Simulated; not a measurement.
# Ta2Si: a trial structure relaxed, part 2 of 2

Where does Ta2Si go from the start given, cubic Laves (C15) type (Fd-3m, No. 227)?

DFT PBE, scalar-relativistic, plane waves, PAW. The steps go on from the part before.

## 4. Full relaxation

input.yaml reads:

```yaml
crystal:
  lattice:
    - [0.0, 3.8214548422, 3.8214548422]
    - [3.8214548422, 0.0, 3.8214548422]
    - [3.8214548422, 3.8214548422, 0.0]
  atoms:
    - { symbol: Ta, position: [0.125, 0.125, 0.125] }
    - { symbol: Ta, position: [0.625, 0.125, 0.125] }
    - { symbol: Ta, position: [0.125, 0.125, 0.625] }
    - { symbol: Ta, position: [0.125, 0.625, 0.125] }
    - { symbol: Si, position: [0.5, 0.5, 0.5] }
    - { symbol: Si, position: [0.75, 0.75, 0.75] }
basis:
  ecutwfc: 420
kpoints:
  mp_grid: { grid: [8, 8, 8] }
hamiltonian:
  xc: pbe
scf:
  occupations: { method: gaussian, width: 0.1 }
output:
  forces: true
  stress: true
  eigenvalues: true
relax:
  adjacent_minimum: "off"
  f_tol: 0.01
  max_steps: 80
  cell: { stress_tol: 0.05 }
```

Launch:

```sh
$ dft run input.yaml --threads 1 --pin off --max-ram 2560MiB --backend cpu --events-out ev --progress --plain --runs-dir out
```

What it wrote:

```text
Warning: RAYON_NUM_THREADS=1 ignored (pool sized by the plan → 1); use --threads N
Engine: dft, aarch64-unknown-linux-gnu
Pseudopotentials: kind: paw
Pseudopotential: Ta, paw, valence charge 13, recommended cutoff 420 eV (normal), Ta.paw
Pseudopotential: Si, paw, valence charge 4, recommended cutoff 420 eV (normal), Si.paw
Functional definition: PBE
  parameter kappa = 0.804
  parameter beta = 0.06672455060314922
  exchange = pbe_x(kappa = kappa, mu = beta*pi^2/3)
  correlation = pbe_c(beta = beta)
Crystal: 6 atoms, lattice volume = 111.613 Å³
Basis set: ecut = 420 eV, 2133 PW (Γ), exchange–correlation on 80×80×80 points (8 copies of the dense FFT grid, shifted against one another)
Bands: 36, of which v1, the nominal top of the filled ones, is band 30 counted from 1 (29 counted from 0)
Symmetry: 48 space group operations
Space group: Fd-3m (ITA 227), of the structure as read, at distance tolerance 4.8e-5 Å
k-points: 29 of 512
Non-local potential: Ta, projectors of the file, l = 0: 3, l = 1: 2, l = 2: 2, l = 3: 1
Non-local potential: Si, projectors of the file, l = 0: 2, l = 1: 2, l = 2: 2
PAW form: soft (Blöchl's): semilocal exchange-correlation on the pseudo side does not see the compensation charge
PAW one-centre angular grid: Ta, 590 points (default); XC on 64 Gauss nodes
PAW one-centre angular grid: Si, 110 points (default); XC on 64 Gauss nodes
Initial density: superposition of atomic densities (neutral atoms: chi_scale 0, normalization atom), corrected by the library's trained network
Initial wavefunctions: pseudopotential atomic-orbital guess
Functional: x = pbe(κ = 0.804, μ = 0.2195149727645171), c = pbe(β = 0.06672455060314922)
SCF iter   1: F=—  HF=-40997.098564 eV  |F-HF|=—  |Δ(HF+E_count)|=         —  Δρ=7.33e-3  dr2=1.74e-1  ethr=1.77e-3  ⟨swp⟩=5.8  Hψ=4444  notcnv=0
preconditioner: auto → Kerker (q_TF=auto, 2.460 Å⁻¹)  [metal: Δε(μ)=0.021 eV  Ē_g=4.683 eV  σ=0.100 eV  W_gap=0.12  n_scr=26 (ndim 8)  ℏωp=18.6 eV  f_vac=0.000  D(μ)=4.27/eV (n_scr^D=26)]
SCF iter   2: F=—  HF=-40997.070202 eV  |F-HF|=—  |Δ(HF+E_count)|=   2.84e-2  Δρ=3.78e-3  dr2=4.41e-2  ethr=2.90e-4  ⟨swp⟩=1.1  Hψ=1280  notcnv=0
SCF iter   3: F=—  HF=-40997.060870 eV  |F-HF|=—  |Δ(HF+E_count)|=   9.33e-3  Δρ=6.20e-4  dr2=4.12e-4  ethr=7.35e-5  ⟨swp⟩=2.0  Hψ=1336  notcnv=0
SCF iter   4: F=—  HF=-40997.060855 eV  |F-HF|=—  |Δ(HF+E_count)|=   1.52e-5  Δρ=1.58e-4  dr2=3.43e-5  ethr=6.87e-7  ⟨swp⟩=2.1  Hψ=1467  notcnv=0
SCF iter   5: F=—  HF=-40997.060850 eV  |F-HF|=—  |Δ(HF+E_count)|=   5.04e-6  Δρ=2.61e-5  dr2=7.30e-7  ethr=5.72e-8  ⟨swp⟩=2.3  Hψ=1340  notcnv=0  defer=3
SCF iter   6: F=-40997.060850 eV  HF=-40997.060850 eV  |F-HF|=1.28e-8  |Δ(HF+E_count)|=  2.04e-10  Δρ=4.77e-6  dr2=3.05e-8  ethr=1.67e-10  ⟨swp⟩=10.8  Hψ=4432  notcnv=0
SCF 1 converged in 6 iterations: F = -40997.060850 eV  dr2 = 3.05e-8
relax step   1: F+E_penalty+E_count = -40997.06084991 eV  Δ(F+E_penalty+E_count) = +0.000e0 eV  max|allowed force component| = 2.467e-17 eV/Å  Δτ_max = 0.0000 Å  P = -0.454 GPa  Ω = 111.613 Å³  (6 SCF iters, dr2 threshold 1.00e-7 eV, accepted)
Crystal: 6 atoms, lattice volume = 110.812 Å³
Basis set: ecut = 420 eV, 2109 PW (Γ), exchange–correlation on 80×80×80 points (8 copies of the dense FFT grid, shifted against one another)
Initial density: handed on by an earlier stage of this run
Initial wavefunctions: those handed on with the density
iter 1 solved again at ethr=2.55e-6 eV; its pass at ethr=3.10e-3 eV (dr2=1.53e-3 eV) is discarded
SCF iter   1: F=—  HF=-40997.061092 eV  |F-HF|=—  |Δ(HF+E_count)|=         —  Δρ=6.16e-4  dr2=1.63e-3  ethr=2.55e-6  ⟨swp⟩=2.0  Hψ=5003  notcnv=0
preconditioner: auto → Kerker (q_TF=auto, 2.463 Å⁻¹)  [metal: Δε(μ)=0.027 eV  Ē_g=4.729 eV  σ=0.100 eV  W_gap=0.15  n_scr=26 (ndim 8)  ℏωp=18.7 eV  f_vac=0.000  D(μ)=4.57/eV (n_scr^D=26)]
SCF iter   2: F=—  HF=-40997.060838 eV  |F-HF|=—  |Δ(HF+E_count)|=   2.54e-4  Δρ=3.01e-4  dr2=3.84e-4  ethr=2.55e-6  ⟨swp⟩=1.6  Hψ=1105  notcnv=0
SCF iter   3: F=—  HF=-40997.060746 eV  |F-HF|=—  |Δ(HF+E_count)|=   9.19e-5  Δρ=5.45e-5  dr2=5.52e-6  ethr=6.41e-7  ⟨swp⟩=2.0  Hψ=1372  notcnv=0
SCF iter   4: F=-40997.060745 eV  HF=-40997.060745 eV  |F-HF|=1.05e-7  |Δ(HF+E_count)|=   9.64e-7  Δρ=1.40e-5  dr2=2.72e-7  ethr=8.60e-10  ⟨swp⟩=7.6  Hψ=4594  notcnv=0
SCF 2 converged in 4 iterations: F = -40997.060745 eV  dr2 = 2.72e-7
relax step   2: F+E_penalty+E_count = -40997.06074500 eV  Δ(F+E_penalty+E_count) = +1.049e-4 eV  max|allowed force component| = 1.665e-16 eV/Å  Δτ_max = 0.0000 Å  P = +0.591 GPa  Ω = 110.812 Å³  energy of the carried Pulay correction = +2.207e-4 eV  (4 SCF iters, dr2 threshold 5.16e-7 eV, rejected (line search))
Crystal: 6 atoms, lattice volume = 111.264 Å³
iter 1 solved again at ethr=8.50e-7 eV; its pass at ethr=3.10e-3 eV (dr2=5.10e-4 eV) is discarded
SCF iter   1: F=—  HF=-40997.061559 eV  |F-HF|=—  |Δ(HF+E_count)|=         —  Δρ=3.54e-4  dr2=5.38e-4  ethr=8.50e-7  ⟨swp⟩=2.0  Hψ=5003  notcnv=0
preconditioner: auto → Kerker (q_TF=auto, 2.461 Å⁻¹)  [metal: Δε(μ)=0.029 eV  Ē_g=4.716 eV  σ=0.100 eV  W_gap=0.16  n_scr=26 (ndim 8)  ℏωp=18.6 eV  f_vac=0.000  D(μ)=4.62/eV (n_scr^D=50)]
SCF iter   2: F=—  HF=-40997.061474 eV  |F-HF|=—  |Δ(HF+E_count)|=   8.46e-5  Δρ=1.71e-4  dr2=1.24e-4  ethr=8.50e-7  ⟨swp⟩=1.6  Hψ=1119  notcnv=0
SCF iter   3: F=—  HF=-40997.061443 eV  |F-HF|=—  |Δ(HF+E_count)|=   3.12e-5  Δρ=2.98e-5  dr2=1.80e-6  ethr=2.07e-7  ⟨swp⟩=2.0  Hψ=1372  notcnv=0
SCF iter   4: F=—  HF=-40997.061446 eV  |F-HF|=—  |Δ(HF+E_count)|=   3.17e-6  Δρ=7.69e-6  dr2=8.63e-8  ethr=3.00e-9  ⟨swp⟩=2.0  Hψ=1435  notcnv=0
SCF iter   5: F=—  HF=-40997.061446 eV  |F-HF|=—  |Δ(HF+E_count)|=   8.18e-9  Δρ=1.25e-6  dr2=3.30e-9  ethr=1.44e-10  ⟨swp⟩=2.0  Hψ=1441  notcnv=0
SCF iter   6: F=—  HF=-40997.061446 eV  |F-HF|=—  |Δ(HF+E_count)|=  5.89e-10  Δρ=2.79e-7  dr2=1.69e-10  ethr=5.51e-12  ⟨swp⟩=2.0  Hψ=1331  notcnv=0
SCF iter   7: F=-40997.061446 eV  HF=-40997.061446 eV  |F-HF|=2.18e-11  |Δ(HF+E_count)|=  3.64e-11  Δρ=2.25e-8  dr2=4.32e-13  ethr=1.00e-12  ⟨swp⟩=5.0  Hψ=3396  notcnv=0
SCF 3 converged in 7 iterations: F = -40997.061446 eV  dr2 = 4.32e-13
relax step   3: F+E_penalty+E_count = -40997.06144623 eV  Δ(F+E_penalty+E_count) = -5.963e-4 eV  max|allowed force component| = 8.327e-17 eV/Å  Δτ_max = 0.0000 Å  P = -0.003 GPa  Ω = 111.264 Å³  energy of the carried Pulay correction = +9.612e-5 eV  (7 SCF iters, accepted)
Initial wavefunctions: pseudopotential atomic-orbital guess (no wavefunctions were taken with the density)
iter 1 solved again at ethr=2.34e-8 eV; its pass at ethr=3.10e-3 eV (dr2=1.40e-5 eV) is discarded
SCF iter   1: F=—  HF=-40997.061337 eV  |F-HF|=—  |Δ(HF+E_count)|=         —  Δρ=5.46e-6  dr2=3.71e-9  ethr=2.34e-8  ⟨swp⟩=4.1  Hψ=7801  notcnv=0
preconditioner: auto → Kerker (q_TF=auto, 2.461 Å⁻¹)  [metal: Δε(μ)=0.027 eV  Ē_g=4.715 eV  σ=0.100 eV  W_gap=0.15  n_scr=26 (ndim 8)  ℏωp=18.6 eV  f_vac=0.000  D(μ)=4.60/eV (n_scr^D=50)]
SCF iter   2: F=—  HF=-40997.061338 eV  |F-HF|=—  |Δ(HF+E_count)|=   1.32e-6  Δρ=2.85e-6  dr2=9.99e-10  ethr=6.18e-12  ⟨swp⟩=3.4  Hψ=2234  notcnv=0
SCF iter   3: F=-40997.061338 eV  HF=-40997.061338 eV  |F-HF|=2.18e-11  |Δ(HF+E_count)|=   1.61e-9  Δρ=1.18e-7  dr2=5.61e-12  ethr=1.00e-12  ⟨swp⟩=5.9  Hψ=5013  notcnv=0
SCF 4 converged in 3 iterations: F = -40997.061338 eV  dr2 = 5.61e-12
relax step   4: F+E_penalty+E_count = -40997.06133818 eV  Δ(F+E_penalty+E_count) = +1.081e-4 eV  max|allowed force component| = 8.943e-17 eV/Å  Δτ_max = 0.0000 Å  P = -0.004 GPa  Ω = 111.264 Å³  stress off target by 4.03e-3 GPa  SCF on the basis re-selected at this cell (its energy is not comparable with the rows above)  (3 SCF iters)
basis re-selected at this cell: Δ(F+E_penalty+E_count) = +1.081e-4 eV, ΔP = -0.001 GPa vs the last step (what re-selecting the basis moved, of the pressure what is left beyond the Pulay correction that the steps carried, after the strain that the cell walked since its last selection, with what the two solves' SCF thresholds leave and, on support functions, any second-order correction that the steps lacked; it is no measure of the basis error at this ecutwfc). This SCF's stress stands 4.03e-3 GPa from its target on what of the cell is left free (relax.cell.stress_tol is 5.00e-2 GPa) and its largest allowed force component is 8.94e-17 eV/Å (relax.f_tol is 1.00e-2 eV/Å): within both
SCF converged after 3 iterations
Free energy (F): -40997.061338 eV
Harris-Foulkes:  -40997.061338 eV  (|F-HF|=2.18e-11)
Internal energy: -40997.038341 eV  (E = F + TS)
E sigma→0 (E₀):  -40997.049840 eV
Entropy (-TS):   -0.022997 eV (-3.833 meV/atom)
Fermi energy:    14.885173 eV
--- Per-component energies (eV) ---
  E_band       = -556.659659
  E_kinetic    = 1545.721284
  E_local      = -3563.338411  (includes V_loc(G=0)·N_el)
  E_nonlocal   = 112.550107
  E_hartree    = 1357.258957
  E_xc         = -982.720482
  E_vxc        = -907.905283  (∫ρ·V_xc dr)
  E_paw        = -34612.937676  (= ΣΔE_a)
  E_vpaw       = -458.205816  (= ΣTr[D̂ρ^β])
  E_aug_tail   = 0.000565  (compensation charges beyond the density's cutoff)
  E_ewald      = -4853.572684
  E_smearing   = -0.022997  (= −TS)
  E_closure    = -0.000000  (closes the sum)
  Σ components = -40997.061338   (vs F -40997.061338, Δ=0.00e0)
--- Forces (eV/Å), atoms counted from 1 ---
  atom   1  Ta     0.00000000    -0.00000000     0.00000000
  atom   2  Ta     0.00000000    -0.00000000     0.00000000
  atom   3  Ta     0.00000000     0.00000000    -0.00000000
  atom   4  Ta     0.00000000    -0.00000000    -0.00000000
  atom   5  Si     0.00000000     0.00000000    -0.00000000
  atom   6  Si    -0.00000000    -0.00000000    -0.00000000
  max |Σ_I F_I| component: 3.24e-17 eV/Å
--- Stress (GPa, compression-positive) ---
       -0.004031       0.000000       0.000000
        0.000000      -0.004031       0.000000
        0.000000       0.000000      -0.004031
  P = ⅓ Tr σ = -0.0040 GPa (-0.040 kbar)
--- Band table (eV; the first three rows and the last of 29) ---
  k-point 0: bands = ["-52.7253", "-52.5197", "-52.5197", "-52.5197", "-20.4835", "-19.7449", "-19.7449", "-19.7449", "-19.5132", "-19.5132", "-18.7848", "-18.7848", "-18.7848", "-18.3490", "-18.3490", "-18.3490", "4.6727", "8.7596", "9.7771", "10.4046", "10.4046", "10.4046", "11.2830", "11.2830", "11.2830", "13.1338", "13.1338", "13.9587", "13.9587", "13.9587", "16.5697", "18.0565", "18.0565", "18.1938", "18.1938", "18.1938"]
  k-point 1: bands = ["-52.7195", "-52.5256", "-52.5197", "-52.5197", "-20.4370", "-19.7313", "-19.7238", "-19.7238", "-19.5022", "-19.5022", "-18.8123", "-18.8123", "-18.7848", "-18.4253", "-18.3591", "-18.3591", "4.8106", "8.9006", "9.0847", "10.5140", "10.5140", "11.1681", "11.2863", "11.3673", "11.3673", "13.1498", "13.1498", "13.6057", "13.9925", "13.9925", "17.0495", "17.1204", "17.1204", "18.0131", "18.3000", "18.3000"]
  k-point 2: bands = ["-52.7040", "-52.5415", "-52.5197", "-52.5197", "-20.3193", "-19.6777", "-19.6774", "-19.6774", "-19.4566", "-19.4566", "-18.8958", "-18.8958", "-18.7847", "-18.6353", "-18.3804", "-18.3804", "5.2049", "8.2825", "9.1849", "10.8214", "10.8214", "10.9948", "11.5651", "11.5651", "12.3915", "13.1260", "13.1260", "13.4678", "14.1877", "14.1877", "16.0256", "16.0256", "16.9057", "17.5093", "18.0995", "18.0995"]
  k-point 28: bands = ["-52.6233", "-52.6233", "-52.5196", "-52.5196", "-19.7533", "-19.7533", "-19.5283", "-19.5283", "-19.2349", "-19.2349", "-19.2185", "-19.2185", "-18.9324", "-18.9324", "-18.5267", "-18.5267", "6.9683", "6.9683", "9.6439", "9.6439", "12.0417", "12.0417", "12.2660", "12.2660", "13.1294", "13.1294", "13.2593", "13.2593", "14.4891", "14.4891", "15.4820", "15.4820", "16.3205", "16.3205", "16.4198", "16.4198"]
--- Relaxed structure (3 steps of the walk, 2 accepted, 1 SCFs on fresh bases) ---
  F+E_penalty+E_count = -40997.06133818 eV   max|allowed force component| = 8.943e-17 eV/Å   (the final SCF, on the basis selected at the relaxed cell)
  cell:  # Å, volume = 111.2636 Å³
    - [-1.0190744065791179e-34, 3.8174588395933426, 3.8174588395933426]
    - [3.8174588395933426, -7.603250455336388e-35, 3.8174588395933426]
    - [3.8174588395933426, 3.8174588395933426, 2.7069163924757815e-35]
  atoms:
    - { symbol: Ta, position: [0.12499999999999999, 0.12499999999999999, 0.12499999999999999] }
    - { symbol: Ta, position: [0.6249999999999999, 0.125, 0.125] }
    - { symbol: Ta, position: [0.12499999999999999, 0.12499999999999999, 0.6249999999999999] }
    - { symbol: Ta, position: [0.125, 0.6249999999999999, 0.125] }
    - { symbol: Si, position: [0.49999999999999994, 0.49999999999999994, 0.49999999999999994] }
    - { symbol: Si, position: [0.7499999999999999, 0.7499999999999999, 0.7499999999999999] }
```

Run time: 31 s. Hardware: 1 thread of Arm Neoverse V1, shared host; peak memory 0.41 GiB.

Step by step:

```
step  E - E(step 1) (eV/cell)  largest force component (eV/Å)  pressure (GPa)  volume (Å³)
   1                   0.0000                          0.0000           -0.45       111.61
   2                   0.0001                          0.0000            0.59       110.81
   3                  -0.0006                          0.0000            0.00       111.26
   4                  -0.0005                          0.0000            0.00       111.26
```

Step 1 is the start. Step 4 repeats the geometry before it on a plane-wave basis chosen anew for that cell, so its energy need not be comparable with the rows above. Step 2 was tried and not accepted.

Lengths and angles in the start's conventional setting:

|  | before | after | change |
| --- | --- | --- | --- |
| a (Å) | 7.643 | 7.635 | -0.1 % |
| b (Å) | 7.643 | 7.635 | -0.1 % |
| c (Å) | 7.643 | 7.635 | -0.1 % |
| volume (Å³/atom) | 18.60 | 18.54 | -0.3 % |
| shortest distance (Å) | 2.702 | 2.699 | -0.1 % |
| space group (0.01 Å) | Fd-3m | Fd-3m | same |

Forces and stress were held to the start's 48 operations: a distortion of lower symmetry was not tested.

## 5. Results

This closing draws on all 2 parts. Changes of volume or cell count from the first structure of part 1.

Formation energies count from the elements, computed with the same settings in runs not shown here.

```
                          quantity                                                                      value
               cell (conventional)  a = 7.635 Å, b = 7.635 Å, c = 7.635 Å, α = 90.00°, β = 90.00°, γ = 90.00°
                       space group                                                            Fd-3m (No. 227)
                            volume                                                              18.54 Å³/atom
                   gap on the mesh                                                               none (metal)
formation energy from the elements                                                             +0.595 eV/atom
```

What this shows: The space group stayed Fd-3m, and from the first guess the volume went from 16.13 to 18.54 Å³/atom. The formation energy of +0.60 eV/atom is positive, so the elements lie lower than this structure; another structure of the compound can lie lower. The runs treat Ta without spin-orbit coupling.
